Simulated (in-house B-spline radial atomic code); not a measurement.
**Cm³³⁺: excited configurations in jj coupling**

Wanted: excitation energies of Cm³³⁺ as differences of total energies (ΔSCF).

Method: Dirac-Hartree-Fock, average of configuration, Fermi nucleus, basis-set limit. Code: in-house B-spline radial atomic code version 1.

## 1. Starting point

- element: curium (Z = 96)
- charge: +33
- electrons: 63
- configuration: 1s2 2s2 2p6 3s2 3p6 3d10 4s2 4p6 4d10 4f14 5s2 5p-1
- Hamiltonian: Dirac-Coulomb
- nucleus: Fermi, rms radius 5.815 fm

In configurations, a minus sign after the shell means j = l − 1/2 and a plus sign j = l + 1/2; the count of electrons follows.

Settings, as recorded:

```ini
Z = 96
electrons = 63.0
configuration = 1s2 2s2 2p6 3s2 3p6 3d10 4s2 4p6 4d10 4f14 5s2 5p-1
hamiltonian = dirac
method = hf
spin_polarised = False
nucleus = fermi
rms_radius = 5.815319278795736
mass_number = 247
atomic_mass = 247.070352678
speed_of_light = 137.035999084
```

This reference run was done before. Its total energy is -30825.903567 hartree, and its levels are (the highest eight at most):

| orbital | occupation | energy (eV) | <r> (bohr) |
| --- | --- | --- | --- |
| 4p1/2 | 2 | -2493.24 | 0.2939 |
| 4p3/2 | 4 | -2184.13 | 0.3284 |
| 4d3/2 | 4 | -1896.16 | 0.3219 |
| 4d5/2 | 6 | -1838.83 | 0.3319 |
| 4f5/2 | 6 | -1461.75 | 0.3131 |
| 4f7/2 | 8 | -1446.06 | 0.3177 |
| 5s1/2 | 2 | -1253.39 | 0.5690 |
| 5p1/2 | 1 | -1181.45 | 0.5789 |

## 2. Run with 1s2 2s2 2p6 3s2 3p6 3d10 4s2 4p6 4d-3 4d+6 4f14 5s2 5p-1 9g+1

The settings differ from step 1 so:

```diff
@@ -2,3 +2,3 @@
 electrons = 63.0
-configuration = 1s2 2s2 2p6 3s2 3p6 3d10 4s2 4p6 4d10 4f14 5s2 5p-1
+configuration = 1s2 2s2 2p6 3s2 3p6 3d10 4s2 4p6 4d-3 4d+6 4f14 5s2 5p-1 9g+1
 hamiltonian = dirac
```

Main fields of the result record, rounded:

```text
status: converged
iterations: 9
energy [hartree]: {"total": -30763.8313126, "kinetic": 38635.9909593, "nuclear": -77758.3362961, "coulomb": 8817.35203269, "exact_exchange": -458.838008385}
breit [hartree]: {"gaunt": 48.61736, "retardation": -5.072574, "frequency_dependence": -1.22483}
qed [hartree]: {"self_energy": 40.8656, "uehling": -10.90664, "wichmann_kroll": 0.6083485}
recoil [hartree]: 0.0383837
total_with_corrections [hartree]: -30690.9056578
orbitals [hartree, bohr; first row names the columns]:
  - ["name", "occ", "eps", "<r>"]
  - ["1s1/2", 2.0, -4788.6541, 0.012807]
  - ["2s1/2", 2.0, -948.6734, 0.052859]
  - ["2p1/2", 2.0, -916.70113, 0.042584]
  - ["2p3/2", 4.0, -742.21961, 0.053328]
  - ["3s1/2", 2.0, -274.56799, 0.13756]
  - ["3p1/2", 2.0, -260.04492, 0.12899]
  - ["3p3/2", 4.0, -218.80966, 0.14808]
  - ["3d3/2", 4.0, -196.23875, 0.12764]
  - ["3d5/2", 6.0, -188.19482, 0.13306]
  - ["4s1/2", 2.0, -100.29752, 0.29538]
  - ["4p1/2", 2.0, -93.428678, 0.29294]
  - ["4p3/2", 4.0, -82.179966, 0.32703]
  - ["4d3/2", 3.0, -71.622944, 0.31998]
  - ["4d5/2", 6.0, -69.519658, 0.32995]
  - ["4f5/2", 6.0, -55.587376, 0.31026]
  - ["4f7/2", 8.0, -55.142673, 0.31485]
  - ["5s1/2", 2.0, -47.398677, 0.56383]
  - ["5p1/2", 1.0, -44.724631, 0.5732]
  - ["9g9/2", 1.0, -7.4465384, 3.1197]
sum_r [bohr^k]: {"-1": 810.1893, "1": 17.48942, "2": 16.05547}
energy_minus_base [hartree]: 62.0722545
energy_minus_base_with_corrections [hartree]: 61.9934307
```

Wall time 3.2 s (1 thread, shared host).

energy_minus_base is the energy less that of the reference run.

Radial density 4πr²n(r) and radial functions P(r) = rR(r):

| r (bohr) | 4πr²n | 4d5/2 | 5p1/2 | 9g9/2 |
| --- | --- | --- | --- | --- |
| 0.00167 | 53.20 | 0.0002 | 0.0602 | 0.0000 |
| 0.00265 | 85.42 | 0.0007 | 0.0935 | 0.0000 |
| 0.00421 | 122.9 | 0.0024 | 0.1475 | 0.0000 |
| 0.00668 | 149.6 | 0.0087 | 0.2324 | 0.0000 |
| 0.0106 | 147.4 | 0.0295 | 0.3522 | 0.0000 |
| 0.0169 | 132.4 | 0.0945 | 0.4774 | 0.0000 |
| 0.0268 | 159.2 | 0.2672 | 0.4863 | 0.0001 |
| 0.0425 | 185.3 | 0.6313 | 0.1720 | 0.0006 |
| 0.0675 | 149.5 | 1.1046 | -0.4659 | 0.0038 |
| 0.107 | 180.9 | 1.0545 | -0.6264 | 0.0208 |
| 0.170 | 126.1 | -0.3075 | 0.4635 | 0.0889 |
| 0.270 | 126.8 | -1.8661 | 0.8357 | 0.2599 |
| 0.429 | 58.81 | -1.4574 | -1.0359 | 0.3878 |
| 0.681 | 8.504 | -0.3116 | -1.4018 | -0.1136 |
| 1.08 | 0.1991 | -0.0113 | -0.2505 | -0.1865 |
| 1.72 | 0.05142 | 0.0000 | -0.0039 | 0.2265 |
| 2.73 | 0.006400 | 0.0000 | 0.0000 | -0.0797 |
| 4.33 | 0.2413 | 0.0000 | 0.0000 | 0.4912 |
| 6.88 | 1.070e-05 | 0.0000 | 0.0000 | 0.0033 |
| 10.9 | 1.836e-07 | 0.0000 | 0.0000 | -0.0004 |

On the record's full grid the radial density has clear maxima near r = 0.0084, 0.043, 0.11, 0.27, 2.2, 3.4 bohr.

X-ray form factor of the spherical density:

| sinθ/λ (1/Å) | f (electrons) |
| --- | --- |
| 0 | 63.000 |
| 0.1 | 62.039 |
| 0.2 | 60.543 |
| 0.3 | 58.892 |
| 0.4 | 56.526 |
| 0.6 | 50.791 |
| 0.8 | 44.323 |
| 1 | 38.031 |
| 1.4 | 27.738 |
| 1.8 | 21.003 |
| 2.5 | 15.081 |
| 4 | 9.393 |
| 6 | 5.471 |

## 3. Run with 1s2 2s2 2p6 3s2 3p6 3d10 4s2 4p6 4d10 4f-5 4f+8 5s2 5p-1 7d-1

The settings differ from step 2 so:

```diff
@@ -2,3 +2,3 @@
 electrons = 63.0
-configuration = 1s2 2s2 2p6 3s2 3p6 3d10 4s2 4p6 4d-3 4d+6 4f14 5s2 5p-1 9g+1
+configuration = 1s2 2s2 2p6 3s2 3p6 3d10 4s2 4p6 4d10 4f-5 4f+8 5s2 5p-1 7d-1
 hamiltonian = dirac
```

Main fields:

```text
status: converged
iterations: 9
energy [hartree]: {"total": -30787.9583593, "kinetic": 38664.9357917, "nuclear": -77834.3956435, "coulomb": 8841.41430118, "exact_exchange": -459.912808706}
breit [hartree]: {"gaunt": 48.69959, "retardation": -5.083973, "frequency_dependence": -1.224344}
qed [hartree]: {"self_energy": 40.8642, "uehling": -10.90596, "wichmann_kroll": 0.608312}
recoil [hartree]: 0.03839739
total_with_corrections [hartree]: -30714.962144
orbitals [hartree, bohr; first row names the columns]:
  - ["name", "occ", "eps", "<r>"]
  - ["1s1/2", 2.0, -4787.8523, 0.012807]
  - ["2s1/2", 2.0, -948.00563, 0.052866]
  - ["2p1/2", 2.0, -916.03006, 0.042592]
  - ["2p3/2", 4.0, -741.53746, 0.053339]
  - ["3s1/2", 2.0, -274.22267, 0.1376]
  - ["3p1/2", 2.0, -259.66178, 0.12902]
  - ["3p3/2", 4.0, -218.4812, 0.14813]
  - ["3d3/2", 4.0, -195.86225, 0.12749]
  - ["3d5/2", 6.0, -187.83402, 0.13313]
  - ["4s1/2", 2.0, -100.04664, 0.29535]
  - ["4p1/2", 2.0, -93.293888, 0.29293]
  - ["4p3/2", 4.0, -81.895437, 0.32697]
  - ["4d3/2", 4.0, -71.212238, 0.32018]
  - ["4d5/2", 6.0, -69.205554, 0.32991]
  - ["4f5/2", 5.0, -55.396857, 0.31017]
  - ["4f7/2", 8.0, -54.856455, 0.31462]
  - ["5s1/2", 2.0, -47.091834, 0.56394]
  - ["5p1/2", 1.0, -44.427744, 0.57319]
  - ["7d3/2", 1.0, -15.591891, 1.5616]
sum_r [bohr^k]: {"-1": 810.9816, "1": 15.93951, "2": 7.777436}
energy_minus_base [hartree]: 37.9452078
energy_minus_base_with_corrections [hartree]: 37.9369445
```

Run time: 0.94 s. Hardware: 1 thread, shared host.

## 4. Configuration 1s2 2s2 2p6 3s2 3p6 3d10 4s2 4p6 4d-3 4d+6 4f14 5s2 5p-1 7s1

The settings differ from step 3 so:

```diff
@@ -2,3 +2,3 @@
 electrons = 63.0
-configuration = 1s2 2s2 2p6 3s2 3p6 3d10 4s2 4p6 4d10 4f-5 4f+8 5s2 5p-1 7d-1
+configuration = 1s2 2s2 2p6 3s2 3p6 3d10 4s2 4p6 4d-3 4d+6 4f14 5s2 5p-1 7s1
 hamiltonian = dirac
```

Main fields:

```text
status: converged
iterations: 9
energy [hartree]: {"total": -30774.9434356, "kinetic": 38650.3965853, "nuclear": -77810.8016621, "coulomb": 8844.41945611, "exact_exchange": -458.957814948}
breit [hartree]: {"gaunt": 48.63075, "retardation": -5.07427, "frequency_dependence": -1.224574}
qed [hartree]: {"self_energy": 40.87855, "uehling": -10.91018, "wichmann_kroll": 0.6085332}
recoil [hartree]: 0.03840711
total_with_corrections [hartree]: -30701.9962226
orbitals [hartree, bohr; first row names the columns]:
  - ["name", "occ", "eps", "<r>"]
  - ["1s1/2", 2.0, -4788.1542, 0.012807]
  - ["2s1/2", 2.0, -948.20438, 0.052859]
  - ["2p1/2", 2.0, -916.22262, 0.042585]
  - ["2p3/2", 4.0, -741.74688, 0.053329]
  - ["3s1/2", 2.0, -274.12666, 0.13757]
  - ["3p1/2", 2.0, -259.5966, 0.12899]
  - ["3p3/2", 4.0, -218.36572, 0.14809]
  - ["3d3/2", 4.0, -195.78927, 0.12765]
  - ["3d5/2", 6.0, -187.74656, 0.13307]
  - ["4s1/2", 2.0, -99.884072, 0.29539]
  - ["4p1/2", 2.0, -93.009405, 0.29298]
  - ["4p3/2", 4.0, -81.763845, 0.32708]
  - ["4d3/2", 3.0, -71.205472, 0.32005]
  - ["4d5/2", 6.0, -69.101589, 0.33003]
  - ["4f5/2", 6.0, -55.168466, 0.31038]
  - ["4f7/2", 8.0, -54.72127, 0.31497]
  - ["5s1/2", 2.0, -47.019504, 0.56393]
  - ["5p1/2", 1.0, -44.338615, 0.57354]
  - ["7s1/2", 1.0, -18.559257, 1.3846]
sum_r [bohr^k]: {"-1": 810.7359, "1": 15.75774, "2": 7.176552}
energy_minus_base [hartree]: 50.9601314
energy_minus_base_with_corrections [hartree]: 50.9028659
```

Run time: 0.92 s. Hardware: 1 thread, shared host.

## 5. Run with 1s2 2s2 2p6 3s2 3p6 3d10 4s2 4p6 4d-4 4d+5 4f14 5s2 5p+1 8f+1

The settings differ from step 4 so:

```diff
@@ -2,3 +2,3 @@
 electrons = 63.0
-configuration = 1s2 2s2 2p6 3s2 3p6 3d10 4s2 4p6 4d-3 4d+6 4f14 5s2 5p-1 7s1
+configuration = 1s2 2s2 2p6 3s2 3p6 3d10 4s2 4p6 4d-4 4d+5 4f14 5s2 5p+1 8f+1
 hamiltonian = dirac
```

Main fields:

```text
status: converged
iterations: 9
energy [hartree]: {"total": -30765.1803358, "kinetic": 38631.0039824, "nuclear": -77759.0776492, "coulomb": 8821.79420342, "exact_exchange": -458.90087245}
breit [hartree]: {"gaunt": 48.61744, "retardation": -5.073334, "frequency_dependence": -1.230357}
qed [hartree]: {"self_energy": 40.85895, "uehling": -10.90353, "wichmann_kroll": 0.6081499}
recoil [hartree]: 0.03843044
total_with_corrections [hartree]: -30692.2645884
orbitals [hartree, bohr; first row names the columns]:
  - ["name", "occ", "eps", "<r>"]
  - ["1s1/2", 2.0, -4788.5898, 0.012807]
  - ["2s1/2", 2.0, -948.56805, 0.052859]
  - ["2p1/2", 2.0, -916.61928, 0.042589]
  - ["2p3/2", 4.0, -742.0867, 0.053327]
  - ["3s1/2", 2.0, -274.48752, 0.13757]
  - ["3p1/2", 2.0, -259.948, 0.12901]
  - ["3p3/2", 4.0, -218.73301, 0.14806]
  - ["3d3/2", 4.0, -196.22794, 0.12749]
  - ["3d5/2", 6.0, -188.0648, 0.13322]
  - ["4s1/2", 2.0, -100.25141, 0.29534]
  - ["4p1/2", 2.0, -93.551629, 0.29306]
  - ["4p3/2", 4.0, -82.046883, 0.327]
  - ["4d3/2", 4.0, -71.583133, 0.31998]
  - ["4d5/2", 5.0, -69.458919, 0.32986]
  - ["4f5/2", 6.0, -55.6571, 0.31026]
  - ["4f7/2", 8.0, -54.995935, 0.31487]
  - ["5s1/2", 2.0, -47.316138, 0.56411]
  - ["5p3/2", 1.0, -40.96153, 0.62392]
  - ["8f7/2", 1.0, -10.357785, 2.2908]
sum_r [bohr^k]: {"-1": 810.197, "1": 16.70199, "2": 11.01115}
energy_minus_base [hartree]: 60.7232312
energy_minus_base_with_corrections [hartree]: 60.6345001
```

Run time: 1 s. Hardware: 1 thread, shared host.

## 6. Configuration 1s2 2s2 2p6 3s2 3p6 3d10 4s2 4p6 4d10 4f14 5s2 8d+1

The settings differ from step 5 so:

```diff
@@ -2,3 +2,3 @@
 electrons = 63.0
-configuration = 1s2 2s2 2p6 3s2 3p6 3d10 4s2 4p6 4d-4 4d+5 4f14 5s2 5p+1 8f+1
+configuration = 1s2 2s2 2p6 3s2 3p6 3d10 4s2 4p6 4d10 4f14 5s2 8d+1
 hamiltonian = dirac
```

Main fields:

```text
status: converged
iterations: 9
energy [hartree]: {"total": -30793.8363535, "kinetic": 38656.3975183, "nuclear": -77868.0211518, "coulomb": 8881.74092627, "exact_exchange": -463.953646293}
breit [hartree]: {"gaunt": 48.63741, "retardation": -5.076061, "frequency_dependence": -1.225772}
qed [hartree]: {"self_energy": 40.84908, "uehling": -10.90219, "wichmann_kroll": 0.608069}
recoil [hartree]: 0.03840046
total_with_corrections [hartree]: -30720.9074148
orbitals [hartree, bohr; first row names the columns]:
  - ["name", "occ", "eps", "<r>"]
  - ["1s1/2", 2.0, -4787.4085, 0.012807]
  - ["2s1/2", 2.0, -947.34474, 0.052861]
  - ["2p1/2", 2.0, -915.38008, 0.042589]
  - ["2p3/2", 4.0, -740.87841, 0.053332]
  - ["3s1/2", 2.0, -273.41828, 0.13761]
  - ["3p1/2", 2.0, -258.86495, 0.12906]
  - ["3p3/2", 4.0, -217.67723, 0.14815]
  - ["3d3/2", 4.0, -195.1249, 0.12756]
  - ["3d5/2", 6.0, -187.0198, 0.13314]
  - ["4s1/2", 2.0, -99.490566, 0.29602]
  - ["4p1/2", 2.0, -92.742184, 0.29377]
  - ["4p3/2", 4.0, -81.412539, 0.32795]
  - ["4d3/2", 4.0, -70.818101, 0.32125]
  - ["4d5/2", 6.0, -68.724775, 0.33132]
  - ["4f5/2", 6.0, -54.868183, 0.31218]
  - ["4f7/2", 8.0, -54.299366, 0.31691]
  - ["5s1/2", 2.0, -46.85145, 0.56652]
  - ["8d5/2", 1.0, -11.331314, 2.1737]
sum_r [bohr^k]: {"-1": 811.3318, "1": 16.34423, "2": 10.11972}
energy_minus_base [hartree]: 32.0672135
energy_minus_base_with_corrections [hartree]: 31.9916737
```

Wall time 0.91 s (1 thread, shared host).

## 7. 1s2 2s2 2p6 3s2 3p6 3d10 4s2 4p6 4d10 4f14 5s2 5p+1

The settings differ from step 6 so:

```diff
@@ -2,3 +2,3 @@
 electrons = 63.0
-configuration = 1s2 2s2 2p6 3s2 3p6 3d10 4s2 4p6 4d10 4f14 5s2 8d+1
+configuration = 1s2 2s2 2p6 3s2 3p6 3d10 4s2 4p6 4d10 4f14 5s2 5p+1
 hamiltonian = dirac
```

Main fields:

```text
status: converged
iterations: 9
energy [hartree]: {"total": -30822.3609161, "kinetic": 38686.3484908, "nuclear": -77994.357245, "coulomb": 8950.48620425, "exact_exchange": -464.83836623}
breit [hartree]: {"gaunt": 48.68297, "retardation": -5.084496, "frequency_dependence": -1.23063}
qed [hartree]: {"self_energy": 40.85413, "uehling": -10.90151, "wichmann_kroll": 0.6080395}
recoil [hartree]: 0.03842645
total_with_corrections [hartree]: -30749.3939817
orbitals [hartree, bohr; first row names the columns]:
  - ["name", "occ", "eps", "<r>"]
  - ["1s1/2", 2.0, -4786.105, 0.012807]
  - ["2s1/2", 2.0, -946.1225, 0.052863]
  - ["2p1/2", 2.0, -914.13562, 0.042591]
  - ["2p3/2", 4.0, -739.6635, 0.053334]
  - ["3s1/2", 2.0, -272.27874, 0.13762]
  - ["3p1/2", 2.0, -257.71323, 0.12907]
  - ["3p3/2", 4.0, -216.55067, 0.14816]
  - ["3d3/2", 4.0, -193.97272, 0.12758]
  - ["3d5/2", 6.0, -185.87295, 0.13316]
  - ["4s1/2", 2.0, -98.4446, 0.29613]
  - ["4p1/2", 2.0, -91.681774, 0.29395]
  - ["4p3/2", 4.0, -80.393537, 0.3282]
  - ["4d3/2", 4.0, -69.770374, 0.32165]
  - ["4d5/2", 6.0, -67.688059, 0.33181]
  - ["4f5/2", 6.0, -53.814651, 0.31282]
  - ["4f7/2", 8.0, -53.251183, 0.31761]
  - ["5s1/2", 2.0, -46.107126, 0.5691]
  - ["5p3/2", 1.0, -39.869205, 0.6306]
sum_r [bohr^k]: {"-1": 812.6478, "1": 14.8222, "2": 5.299407}
energy_minus_base [hartree]: 3.54265092
energy_minus_base_with_corrections [hartree]: 3.5051068
```

Wall time 0.78 s (1 thread, shared host).

## 8. Energies above the reference

| net move | configuration | energy above the reference (eV) | with Breit, QED, recoil (eV) | largest <r> (bohr) |
| --- | --- | --- | --- | --- |
| 5p1/2 → 5p3/2 | 1s2 2s2 2p6 3s2 3p6 3d10 4s2 4p6 4d10 4f14 5s2 5p+1 | 96.400 | 95.379 | 0.631 |
| 5p1/2 → 8d5/2 | 1s2 2s2 2p6 3s2 3p6 3d10 4s2 4p6 4d10 4f14 5s2 8d+1 | 872.59 | 870.54 | 2.17 |
| 4f5/2 → 7d3/2 | 1s2 2s2 2p6 3s2 3p6 3d10 4s2 4p6 4d10 4f-5 4f+8 5s2 5p-1 7d-1 | 1032.54 | 1032.32 | 1.56 |
| 4d3/2 → 7s | 1s2 2s2 2p6 3s2 3p6 3d10 4s2 4p6 4d-3 4d+6 4f14 5s2 5p-1 7s1 | 1386.70 | 1385.14 | 1.38 |
| 4d5/2, 5p1/2 → 5p3/2, 8f7/2 | 1s2 2s2 2p6 3s2 3p6 3d10 4s2 4p6 4d-4 4d+5 4f14 5s2 5p+1 8f+1 | 1652.36 | 1649.95 | 2.29 |
| 4d3/2 → 9g9/2 | 1s2 2s2 2p6 3s2 3p6 3d10 4s2 4p6 4d-3 4d+6 4f14 5s2 5p-1 9g+1 | 1689.07 | 1686.93 | 3.12 |

The energies run from 96.400 eV (5p1/2 → 5p3/2) to 1689.07 eV (4d3/2 → 9g9/2). Koopmans' estimate of the ionisation threshold is 1181.45 eV; 3 configurations exceed it by over 2 % and could autoionise. These are averages over configurations, without correlation, not spectroscopic levels.
